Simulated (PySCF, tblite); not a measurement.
# C6H12GeO: geometry, infrared bands and NMR shifts

What infrared bands and NMR shifts should C6H12GeO (`CC(=O)/C=[CH]\[GeH]([CH3])[CH3]`) show?

Programs: tblite 0.8.0 and PySCF 2.14.0, with density-fitted response routines of our own. Each step states its level of theory. These are calculated values for one molecule in the gas phase, unless marked as measured. Atoms count from 0, in the outputs and in this text.

**1. The molecule as given**

20 atoms, charge 0, multiplicity 1; geometry from: force field or distance geometry start.

Bonds of the start (Å): C0–C1 1.50, C1–O2 1.25, C1–C3 1.46, C3–C4 1.31, C4–Ge5 1.89, Ge5–C6 1.93, Ge5–C7 1.97, C0–H8 1.12, C0–H9 1.13, C0–H10 1.09, C3–H11 1.09, C4–H12 1.10, Ge5–H13 1.56, C6–H14 1.13, C6–H15 1.08, C6–H16 1.13, C7–H17 1.13, C7–H18 1.10, C7–H19 1.11.

**2. Geometry optimisation with GFN2-xTB**

The job: settings as JSON, then the geometry in Å.

```
{"job": {"kind": "relax", "xc": "GFN2-xTB", "basis": "xTB"}, "charge": 0, "multiplicity": 1}
C      2.922300     0.406200     0.312500
C      1.497900     0.135200    -0.074000
O      0.591900     0.580400     0.666200
C      1.264900    -0.651900    -1.275900
C      0.030300    -0.925100    -1.621800
Ge    -1.516200    -0.350000    -0.697900
C     -1.727700     1.558200    -0.546600
C     -1.619200    -1.072300     1.130100
H      3.614000     0.169000    -0.535400
H      2.938500     1.522500     0.487900
H      3.185000    -0.136000     1.224700
H      2.121400    -1.016500    -1.838500
H     -0.084400    -1.522900    -2.536600
H     -2.731600    -0.906500    -1.508700
H     -1.837100     1.895000     0.526200
H     -0.942400     2.170700    -0.974500
H     -2.666000     1.827900    -1.108500
H     -2.538800    -1.729600     1.173600
H     -0.759400    -1.698600     1.396800
H     -1.748500    -0.245000     1.855300
```

Launch:

```bash
> OMP_NUM_THREADS=1 python probes_run.py task.json out
```

One launch serves the whole session: the jobs run in the order shown.

The log of the run:

```text
step      E/eV     max force
  0    -677.12674    2.621
  1    -677.36383    2.645
  2    -677.45671    0.614
  3    -677.48513    0.501
  4    -677.52036    0.379
  5    -677.54340    0.390
  6    -677.56329    0.268
  7    -677.57171    0.163
  8    -677.57664    0.165
  9    -677.58179    0.188
 10    -677.58663    0.216
 11    -677.58961    0.147
 12    -677.59135    0.099
 13    -677.59294    0.107
 14    -677.59497    0.115
 15    -677.59723    0.126
 16    -677.59922    0.116
 17    -677.60089    0.120
 18    -677.60247    0.113
 19    -677.60403    0.110
 20    -677.60544    0.082
 21    -677.60665    0.075
 22    -677.60770    0.075
 23    -677.60859    0.070
 24    -677.60930    0.059
 25    -677.60988    0.065
 26    -677.61047    0.071
 27    -677.61106    0.059
 28    -677.61158    0.047
 29    -677.61198    0.050
 30    -677.61229    0.050
 31    -677.61257    0.041
 32    -677.61282    0.039
 33    -677.61304    0.037
 34    -677.61326    0.035
 35    -677.61347    0.033
 36    -677.61366    0.037
 37    -677.61381    0.034
 38    -677.61394    0.030
 39    -677.61409    0.036
 40    -677.61429    0.045
 41    -677.61456    0.050
 42    -677.61493    0.058
 43    -677.61543    0.066
 44    -677.61602    0.065
 45    -677.61660    0.077
 46    -677.61713    0.078
 47    -677.61764    0.073
 48    -677.61815    0.070
 49    -677.61868    0.070
 50    -677.61927    0.067
 51    -677.62004    0.071
 52    -677.62115    0.084
 53    -677.62273    0.107
 54    -677.62488    0.126
 55    -677.62765    0.146
 56    -677.62337    0.361
 57    -677.62640    0.369
 58    -677.63156    0.124
 59    -677.63577    0.117
 60    -677.63975    0.155
 61    -677.64116    0.280
 62    -677.64622    0.138
 63    -677.65031    0.082
 64    -677.65268    0.104
 65    -677.65518    0.135
 66    -677.65725    0.082
 67    -677.65878    0.116
 68    -677.66042    0.123
 69    -677.66194    0.124
 70    -677.66405    0.127
 71    -677.66532    0.086
 72    -677.66635    0.087
 73    -677.66730    0.061
 74    -677.66805    0.067
 75    -677.66884    0.068
 76    -677.66961    0.075
 77    -677.67039    0.070
 78    -677.67090    0.063
 79    -677.67161    0.080
 80    -677.67243    0.088
 81    -677.67337    0.073
 82    -677.67403    0.070
 83    -677.67447    0.048
 84    -677.67481    0.050
 85    -677.67512    0.045
 86    -677.67569    0.040
 87    -677.67609    0.048
 88    -677.67669    0.042
 89    -677.67704    0.044
 90    -677.67726    0.031
 91    -677.67743    0.030
 92    -677.67761    0.033
 93    -677.67783    0.030
 94    -677.67804    0.028
 95    -677.67815    0.027
 96    -677.67827    0.027
 97    -677.67839    0.023
 98    -677.67850    0.021
 99    -677.67856    0.013
100    -677.67860    0.013
101    -677.67864    0.013
102    -677.67869    0.017
103    -677.67876    0.018
104    -677.67882    0.020
105    -677.67888    0.019
106    -677.67894    0.018
107    -677.67899    0.020
108    -677.67904    0.018
109    -677.67909    0.016
110    -677.67913    0.016
111    -677.67919    0.021
112    -677.67925    0.024
113    -677.67931    0.020
114    -677.67936    0.022
115    -677.67941    0.022
116    -677.67947    0.021
117    -677.67954    0.023
118    -677.67963    0.017
119    -677.67972    0.021
120    -677.67980    0.019
121    -677.67985    0.015
122    -677.67989    0.011
123    -677.67990    0.008
```

Along the way: (not every step is listed)

```csv
step,energy from step 0 (eV),largest force (eV/Å)
0,0.0000,2.6211
1,-0.2371,2.6448
2,-0.3300,0.6144
3,-0.3584,0.5007
4,-0.3936,0.3789
5,-0.4167,0.3900
6,-0.4366,0.2683
7,-0.4450,0.1633
8,-0.4499,0.1650
19,-0.4773,0.1102
30,-0.4855,0.0496
41,-0.4878,0.0502
52,-0.4944,0.0836
63,-0.5236,0.0822
74,-0.5413,0.0670
85,-0.5484,0.0445
96,-0.5515,0.0267
107,-0.5522,0.0200
118,-0.5529,0.0175
119,-0.5530,0.0206
120,-0.5531,0.0188
121,-0.5531,0.0153
122,-0.5531,0.0106
123,-0.5532,0.0084
```

Close pairs (by a distance rule), those that changed most:

```csv
bond,before (Å),after (Å),change (Å)
C4–Ge5,1.891,1.982,+0.091
Ge5–C6,1.926,1.980,+0.054
C6–H14,1.130,1.083,-0.046
C7–H17,1.131,1.086,-0.045
C0–H9,1.130,1.087,-0.043
C6–H16,1.126,1.086,-0.040
C1–O2,1.252,1.214,-0.038
C0–H8,1.120,1.089,-0.031
```

The end geometry stands in the next job.

**3. Harmonic vibrations with GFN2-xTB**

The job: settings as JSON, then the geometry in Å.

```
{"job": {"kind": "ir", "xc": "GFN2-xTB", "basis": "xTB"}, "charge": 0, "multiplicity": 1}
C      3.007507     0.472134     0.368246
C      1.574920     0.184893     0.007621
O      0.642013     0.605934     0.660320
C      1.365086    -0.636831    -1.187129
C      0.124441    -0.938637    -1.563526
Ge    -1.512440    -0.343735    -0.617571
C     -1.862783     1.601045    -0.741229
C     -1.773291    -1.121310     1.184768
H      3.479388     1.025906    -0.442012
H      3.060565     1.053782     1.284796
H      3.549149    -0.463517     0.495527
H      2.246837    -0.971831    -1.719333
H     -0.021477    -1.545865    -2.446694
H     -2.575688    -1.007209    -1.504154
H     -1.306655     2.143637     0.013628
H     -1.583358     1.979581    -1.719876
H     -2.923182     1.784875    -0.595622
H     -2.829010    -1.089121     1.437761
H     -1.449650    -2.157451     1.209282
H     -1.217521    -0.565603     1.930147
```

The log of the run:

```text
mode    cm-1     km/mol
  1      41.9      0.64
  2      77.4      2.17
  3      91.0      0.50
  4      96.7      0.26
  5     122.5      0.85
  6     126.0      4.76
  7     141.7     10.72
  8     167.2      3.62
  9     179.1      4.03
 10     282.4      7.53
 11     287.3      4.98
 12     441.7      3.51
 13     531.0      6.74
 14     539.7      0.64
 15     570.8     29.47
 16     591.2     57.65
 17     618.1     50.79
 18     643.1     18.67
 19     722.0      6.81
 20     729.7     86.01
 21     768.8     92.23
 22     811.4    129.14
 23     837.0    193.15
 24     845.1     99.18
 25     892.9      3.29
 26     932.4      0.00
 27     990.9     28.09
 28     995.7     29.63
 29    1145.5      0.80
 30    1184.5    144.42
 31    1312.1     10.51
 32    1315.2      3.31
 33    1316.2     55.06
 34    1368.0     41.92
 35    1453.3     13.44
 36    1457.7      8.22
 37    1458.9      1.34
 38    1460.1      0.12
 39    1463.1      1.86
 40    1464.8      0.09
 41    1609.9     45.56
 42    1715.5    165.00
 43    1802.3    585.52
 44    3017.4      7.44
 45    3021.6      5.69
 46    3022.8     19.37
 47    3024.4      6.83
 48    3025.7     37.78
 49    3026.7     39.14
 50    3028.8     36.21
 51    3045.3     50.87
 52    3055.6     14.78
 53    3057.9      3.28
 54    3060.9     39.44
```

The strongest bands and the atoms that carry them (share of the mass-weighted mode):

```csv
cm⁻¹,km/mol,atoms
730,86.0,"H13 44 %, C4 12 %"
769,92.2,"H18 15 %, H15 14 %, H17 12 %, H16 12 %"
811,129.1,"H15 23 %, H18 22 %, H16 11 %, H17 11 %"
837,193.2,"H13 22 %, H14 21 %, H19 13 %, H16 12 %"
845,99.2,"H13 30 %, H19 19 %, H14 12 %, H17 10 %"
1184,144.4,"C1 46 %, H11 23 %, H9 13 %"
1716,165.0,"C1 57 %, O2 33 %"
1802,585.5,H13 98 %
```

**4. Shielding tensors: PBE0/pcSseg-1**

The job, as its differences from that of step 3:

```diff
@@ -1,2 +1,2 @@
-{"job": {"kind": "ir", "xc": "GFN2-xTB", "basis": "xTB"}, "charge": 0, "multiplicity": 1}
+{"job": {"kind": "nmr", "xc": "PBE0", "basis": "pcSseg-1"}, "charge": 0, "multiplicity": 1}
 C      3.007507     0.472134     0.368246
```

With the program's defaults for keys left out, this is: GIAO PBE0/pcSseg-1 NMR shielding, non-relativistic, gas phase.

The log of the run:

```text
coarse grid: 73344 points
cycle   1  E = -2387.0001422562  dE =  1.257e-01  |g| = 1.188e+00  |ddm| = 4.032e+00
cycle   2  E = -2386.5935238667  dE =  4.066e-01  |g| = 1.834e+00  |ddm| = 2.528e+00
cycle   3  E = -2387.1533233773  dE = -5.598e-01  |g| = 4.521e-01  |ddm| = 2.150e+00
cycle   4  E = -2387.1905129663  dE = -3.719e-02  |g| = 7.738e-02  |ddm| = 3.829e-01
cycle   5  E = -2387.1913259820  dE = -8.130e-04  |g| = 1.500e-02  |ddm| = 6.813e-02
cycle   6  E = -2387.1913707812  dE = -4.480e-05  |g| = 4.909e-03  |ddm| = 1.761e-02
cycle   7  E = -2387.1913760832  dE = -5.302e-06  |g| = 1.565e-03  |ddm| = 5.834e-03
final grid: 155960 points
cycle   8  E = -2387.1914139942  dE =  1.358e-06  |g| = 2.935e-03  |ddm| = 5.310e-03
cycle   9  E = -2387.1914083483  dE =  5.646e-06  |g| = 5.703e-03  |ddm| = 7.185e-03
cycle  10  E = -2387.1914161135  dE = -7.765e-06  |g| = 2.761e-04  |ddm| = 4.658e-03
cycle  11  E = -2387.1914161293  dE = -1.585e-08  |g| = 7.766e-05  |ddm| = 2.953e-04
cycle  12  E = -2387.1914161305  dE = -1.196e-09  |g| = 1.459e-05  |ddm| = 7.322e-05
cycle  13  E = -2387.1914161306  dE = -3.274e-11  |g| = 4.585e-06  |ddm| = 1.299e-05
converged SCF energy = -2387.1914161306

GIAO shielding tensors (ppm)
atom      isotropic    diamagn.    paramagn.     s11        s22        s33       span
  0 C      154.133     253.181     -99.048    135.909    136.584    189.906     53.997
  1 C      -15.186     250.599    -265.786    -96.974    -51.792    103.207    200.181
  2 O     -271.287     410.387    -681.674   -813.162   -353.014    352.313   1165.474
  3 C       45.225     261.066    -215.841    -74.214     67.321    142.568    216.782
  4 C       14.073     260.193    -246.121   -119.399    -11.470    173.087    292.486
  5 Ge    1423.799    2753.700   -1329.901   1332.925   1462.738   1475.735    142.809
  6 C      189.986     250.726     -60.740    183.071    188.629    198.258     15.187
  7 C      189.821     250.923     -61.102    183.126    188.378    197.959     14.833
  8 H       29.327      29.274       0.053     26.547     28.112     33.322      6.775
  9 H       29.567      29.731      -0.164     25.778     28.681     34.241      8.463
 10 H       29.327      29.573      -0.246     26.440     28.296     33.245      6.805
 11 H       24.607      33.580      -8.973     21.316     23.258     29.247      7.931
 12 H       23.924      32.470      -8.546     19.558     23.432     28.783      9.225
 13 H       27.168      29.544      -2.376     20.762     21.861     38.881     18.119
 14 H       30.685      32.330      -1.645     24.771     29.490     37.795     13.024
 15 H       31.643      30.421       1.223     26.492     28.740     39.698     13.205
 16 H       31.507      28.902       2.605     26.450     28.238     39.832     13.381
 17 H       31.511      29.078       2.434     26.458     28.258     39.818     13.360
 18 H       31.632      30.805       0.827     26.526     28.695     39.675     13.150
 19 H       30.634      32.506      -1.871     24.691     29.446     37.767     13.077
```

Run time: 92 s. Hardware: 1 thread of Arm Neoverse N1, shared host; peak memory 0.98 GiB.

The references, computed at this level on geometries of the same kind, shield at (ppm): ¹H TMS 31.72, ¹³C TMS 186.9, ¹⁷O H2O 336.1, ⁷³Ge GeMe4 1331. Their shielding less the atom's gives the shift. The references are single molecules in the gas phase, so shifts against H2O, NH3, PH3, H3PO4 or CFCl3 are not on the usual liquid scales and can be off by tens of ppm. Atoms listed in one row are averaged.

```csv
atoms,environment,σ (ppm),δ (ppm)
C1,ketone carbonyl carbon,-15.2,202.1
C4,β carbon of a C=C–C=O unit,14.1,172.9
C3,α carbon of a C=C–C=O unit,45.2,141.7
C0,methyl carbon α to a carbonyl,154.1,32.8
"C6, C7",methyl carbon bonded to Ge,189.9,-3.0
H12,hydrogen on a β carbon of a C=C–C=O unit,23.92,7.79
H11,hydrogen on an α carbon of a C=C–C=O unit,24.61,7.11
H13,hydrogen on a germanium bonded to 3 C,27.17,4.55
"H8, H9, H10",hydrogen on a methyl carbon α to a carbonyl,29.41,2.31
"H14, H15, H16, H17, H18, H19",hydrogen on a methyl carbon bonded to Ge,31.27,0.45
O2,ketone oxygen,-271.3,607.4
Ge5,"germanium bonded to 3 C, H",1424,-93
```

Charges from the same density, by scheme (e):

```csv
atoms,Mulliken,IAO,Hirshfeld,ESP fit
C0,-0.24,-0.47,-0.12,-0.59
C1,0.20,0.38,0.17,0.74
O2,-0.41,-0.42,-0.18,-0.53
C3,-0.13,-0.21,-0.07,-0.31
C4,-0.40,-0.31,-0.10,-0.37
Ge5,0.65,0.80,0.36,0.90
"C6, C7",-0.53,-0.67,-0.21,-0.69
```

Mayer bond orders: C0–C1 1.02, C1–O2 1.89, C1–C3 0.99, C3–C4 1.80, C4–Ge5 0.81, Ge5–C6 1.01, Ge5–C7 1.01.

**5. Summary of results**

| quantity | value |
| --- | --- |
| strongest single infrared mode (GFN2-xTB) | 1802 cm⁻¹, 586 km/mol |
| zero-point energy (GFN2-xTB) | 98.6 kcal/mol |
| ¹³C shifts against TMS (PBE0/pcSseg-1, means over atoms taken as alike) | 202.1, 172.9, 141.7, 32.8, -3.0 ppm |
| ¹H shifts against TMS (PBE0/pcSseg-1, means over atoms taken as alike) | 7.79, 7.11, 4.55, 2.31, 0.45 ppm |
| ¹⁷O shifts against H2O (PBE0/pcSseg-1) | 607.4 ppm |
| ⁷³Ge shifts against GeMe4 (PBE0/pcSseg-1) | -93 ppm |

**Reading.** Over 123 steps the energy fell by 0.553 eV; of the close pairs, C4–Ge5 changed most, 1.891 to 1.982 Å. No mode is imaginary among the 54: a minimum at this level. The strongest single mode, at 1802 cm⁻¹, moves mainly H13. GFN2-xTB is a fitted tight-binding method: band positions and strengths are rough. Its intensities can rank the bands wrongly. C1 (ketone carbonyl carbon) lies farthest downfield among carbon, at 202.1 ppm; the double bond to the heteroatom, with no lone-pair donor beside it, deshields it most. The most deshielded hydrogen is H12 (hydrogen on a β carbon of a C=C–C=O unit), at 7.79 ppm: attached to an sp2 carbon and in the plane of the double bond. At PBE0/pcSseg-1: Shielding is most anisotropic at O2 (span 1165 ppm, paramagnetic term -682 ppm). Spin-orbit coupling is left out, which matters for shieldings and couplings at and beside the heavy atoms.
